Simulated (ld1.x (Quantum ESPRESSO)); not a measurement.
# Erbium: generating and testing a TM potential

Do these settings give a usable potential? It is generated, then checked for transferability, scattering, ghosts and hardness.

Program: ld1.x (Quantum ESPRESSO) 7.5. Reference atom: LDA (PW92), scalar-relativistic, spherical and spin-unpolarised. All values are calculated.

## 1. The design

Typed settings, in words:

| Quantity | Value |
| --- | --- |
| element | erbium (Er, Z = 68) |
| type | norm-conserving Troullier–Martins (Kleinman–Bylander form) |
| frozen core | [Xe] |
| valence charge | 14 |
| reference configuration | 4f12 5d0 6s2 6p0 |
| partial waves | 6s (bound): rc 3.45 bohr; 6p (bound, empty): rc 3.15 bohr; 5d (bound, empty): rc 3.35 bohr; 4f (bound): rc 0.90 bohr |
| local potential | all-electron potential smoothed inside 1.45 bohr (lloc = -1) |
| core correction | a·sin(br)/r model core inside 0.50 bohr |

## 2. Generating the potential

Contents of Er.in:

```
 &input
   title='Er', zed=68., rel=1, dft='PW', iswitch=3,
   config='[Xe] 4f12 5d0 6s2 6p0',
   nld=4, rlderiv=3.75, eminld=-2.0, emaxld=5.0, deld=0.02
 /
 &inputp
   pseudotype=2, tm=.true., lloc=-1, rcloc=1.45,
   nlcc=.true., rcore=0.50,
   file_pseudopw='Er.UPF', file_wfcaegen='ae.wfc', file_wfcncgen='nc.wfc', file_beta='beta', file_chi='chi'
 /
4
6S  1  0   2.00   0.00  3.45  3.45  0.0
6P  2  1   0.00   0.00  3.15  3.15  0.0
5D  3  2   0.00   0.00  3.35  3.35  0.0
4F  4  3  12.00   0.00  0.90  0.90  0.0
 &test
   configts(1)='4f12 5d0 6s2 6p0'
 /
```

Run with:

```sh
$ ld1.x < Er.in > Er.out
```

The output, Er.out (without the banner and most projector matrices):

```text
     Program LD1 v.7.5
     --------------------------- All-electron run ----------------------------

     Er
     scalar relativistic calculation

     atomic number is 68.00
     dft =PW   lsd =0 sic =0 latt =0  beta=0.20 tr2=1.0E-14
     Exchange-correlation= PW
                           (   1   4   0   0   0   0   0)
     mesh =1267 r(mesh) = 100.03222 a.u. xmin = -7.00 dx = 0.01250
     1 Ry =  13.60569312 eV, c = 137.03599908

     n l     nl                  e(Ry)          e(Ha)          e(eV)
     1 0     1S 1( 2.00)     -4213.3430     -2106.6715    -57325.4523
     2 0     2S 1( 2.00)      -707.9059      -353.9529     -9631.5498
     2 1     2P 1( 6.00)      -626.3537      -313.1768     -8521.9759
     3 0     3S 1( 2.00)      -158.5735       -79.2868     -2157.5024
     3 1     3P 1( 6.00)      -133.7693       -66.8847     -1820.0246
     4 0     4S 1( 2.00)       -31.2352       -15.6176      -424.9764
     4 1     4P 1( 6.00)       -23.0735       -11.5367      -313.9309
     3 2     3D 1(10.00)      -102.6669       -51.3335     -1396.8545
     5 0     5S 1( 2.00)        -3.8237        -1.9118       -52.0237
     5 1     5P 1( 6.00)        -1.9498        -0.9749       -26.5290
     4 2     4D 1(10.00)       -12.1420        -6.0710      -165.2007
     4 3     4F 1(12.00)        -0.2467        -0.1234        -3.3571
     5 2     5D 1( 0.00)        -0.0793        -0.0396        -1.0783
     6 0     6S 1( 2.00)        -0.2929        -0.1465        -3.9857
     6 1     6P 1( 0.00)        -0.0869        -0.0434        -1.1821

     final scf error:  4.8E-16 reached in  33 iterations

     Etot =  -26156.218164 Ry,  -13078.109082 Ha, -355873.477592 eV

     Ekin =   28354.541356 Ry,   14177.270678 Ha,  385783.188329 eV
     Encl =  -64212.190631 Ry,  -32106.095316 Ha, -873651.360485 eV
     Eh   =   10240.155640 Ry,    5120.077820 Ha,  139324.415164 eV
     Exc  =    -538.724528 Ry,    -269.362264 Ha,   -7329.720600 eV

     normalization and overlap integrals

     s(1S/1S) =  1.000000  <r> =   0.0204  <r2> =    0.0006  r(max) =   0.0128
     s(2S/2S) =  1.000000  <r> =   0.0865  <r2> =    0.0088  r(max) =   0.0728
     s(2P/2P) =  1.000000  <r> =   0.0767  <r2> =    0.0072  r(max) =   0.0596
     s(3S/3S) =  1.000000  <r> =   0.2256  <r2> =    0.0581  r(max) =   0.2081
     s(3P/3P) =  1.000000  <r> =   0.2247  <r2> =    0.0585  r(max) =   0.2030
     s(4S/4S) =  1.000000  <r> =   0.5084  <r2> =    0.2919  r(max) =   0.4750
     s(4P/4P) =  1.000000  <r> =   0.5394  <r2> =    0.3312  r(max) =   0.4931
     s(3D/3D) =  1.000000  <r> =   0.2039  <r2> =    0.0488  r(max) =   0.1662
     s(5S/5S) =  1.000000  <r> =   1.2525  <r2> =    1.7697  r(max) =   1.1113
     s(5P/5P) =  1.000000  <r> =   1.4986  <r2> =    2.5675  r(max) =   1.2751
     s(4D/4D) =  1.000000  <r> =   0.5840  <r2> =    0.3963  r(max) =   0.5120
     s(4F/4F) =  1.000001  <r> =   0.8323  <r2> =    0.9759  r(max) =   0.5056
     s(5D/5D) =  1.000000  <r> =   3.5344  <r2> =   16.2915  r(max) =   2.1287
     s(6S/6S) =  1.000000  <r> =   3.9623  <r2> =   17.9335  r(max) =   3.2969
     s(6P/6P) =  1.000000  <r> =   5.7727  <r2> =   38.5593  r(max) =   4.7374

     ------------------------ End of All-electron run ------------------------

     --------------------- Generating NC pseudopotential ---------------------

      Generating local potential from pseudized AE potential:
      Matching radius rcloc =   1.4500

      Local pseudo, rcloc= 1.463 Estimated cut-off energy=    11.67 Ry

      Computing core charge for nlcc:

       r > 0.51 : true rho core
       r < 0.51 : rho core = a sin(br)/r    a= 108.26  b=   4.35

      Integrated core pseudo-charge :  30.31

      Wfc   6S  rcut= 3.423  Using Troullier-Martins method

      Wfc   6P  rcut= 3.176  Using Troullier-Martins method

      Wfc   5D  rcut= 3.338  Using Troullier-Martins method

      Wfc   4F  rcut= 0.910  Using Troullier-Martins method

     ------------------- End of pseudopotential generation -------------------

     [... the all-electron block is printed once more ...]


     Computing logarithmic derivative in   3.75941
     Computing logarithmic derivative in   3.75941
     Computing the partial wave expansion
     R is outside the sphere for l=    0 j= 0.00
     R is outside the sphere for l=    1 j= 0.00
     R is outside the sphere for l=    2 j= 0.00
     R is outside the sphere for l=    3 j= 0.00

     ---------------------- Testing the pseudopotential ----------------------

     Er
     scalar relativistic calculation

     atomic number is 68.00   valence charge is 14.00
     dft =PW   lsd =0 sic =0 latt =0  beta=0.20 tr2=1.0E-14
     mesh =1267 r(mesh) = 100.03222 xmin = -7.00 dx = 0.01250

     n l     nl             e AE (Ry)        e PS (Ry)    De AE-PS (Ry)
     4 3     4F   1(12.00)       -0.24675       -0.24662       -0.00012
     3 2     5D   1( 0.00)       -0.07925       -0.07925       -0.00000
     1 0     6S   1( 2.00)       -0.29294       -0.29294        0.00000
     2 1     6P   1( 0.00)       -0.08688       -0.08688       -0.00000

     eps = 3.5E-15  iter = 10

     Etot =  -26156.218164 Ry,  -13078.109082 Ha, -355873.477592 eV
     Etotps =  -268.366859 Ry,    -134.183429 Ha,   -3651.317122 eV

     Ekin =     480.326379 Ry,     240.163190 Ha,    6535.173315 eV
     Encl =    -486.968991 Ry,    -243.484496 Ha,   -6625.550653 eV
     Ehrt =     177.163310 Ry,      88.581655 Ha,    2410.429635 eV
     Ecxc =    -134.276190 Ry,     -67.138095 Ha,   -1826.920629 eV
     (Ecc =     -90.178464 Ry,     -45.089232 Ha,   -1226.940501 eV)
     Epseu=    -304.611368 Ry,    -152.305684 Ha,   -4144.448790 eV

     ---------------------- End of pseudopotential test ----------------------
```

It took 2.9 s on 1 thread of Neoverse-V1, shared host. (Generation and the later configuration tests together.)

All-electron and pseudo partial waves u(r) = r·R(r), from the program's wave files:

| r (bohr) | 6p AE | 6p PS |
| --- | --- | --- |
| 0.173 | -0.0666 | 0.0032 |
| 0.345 | 0.0788 | 0.0124 |
| 0.518 | 0.0736 | 0.0265 |
| 0.690 | -0.0350 | 0.0432 |
| 0.862 | -0.1278 | 0.0608 |
| 1.035 | -0.1730 | 0.0774 |
| 1.208 | -0.1750 | 0.0918 |
| 1.380 | -0.1473 | 0.1038 |
| 1.553 | -0.1018 | 0.1144 |
| 1.725 | -0.0474 | 0.1248 |
| 1.898 | 0.0106 | 0.1369 |
| 2.070 | 0.0678 | 0.1522 |
| 2.242 | 0.1224 | 0.1723 |
| 2.415 | 0.1735 | 0.1981 |
| 2.588 | 0.2201 | 0.2293 |
| 2.760 | 0.2617 | 0.2639 |
| 2.932 | 0.2985 | 0.2988 |
| 3.105 | 0.3310 | 0.3310 |
| 3.278 | 0.3591 | 0.3591 |
| 3.450 | 0.3828 | 0.3828 |
| 3.623 | 0.4027 | 0.4027 |
| 3.795 | 0.4188 | 0.4188 |
| 3.968 | 0.4316 | 0.4316 |
| 4.140 | 0.4413 | 0.4413 |
| 4.312 | 0.4480 | 0.4480 |
| 4.485 | 0.4522 | 0.4522 |

[end of part 1 of 2]
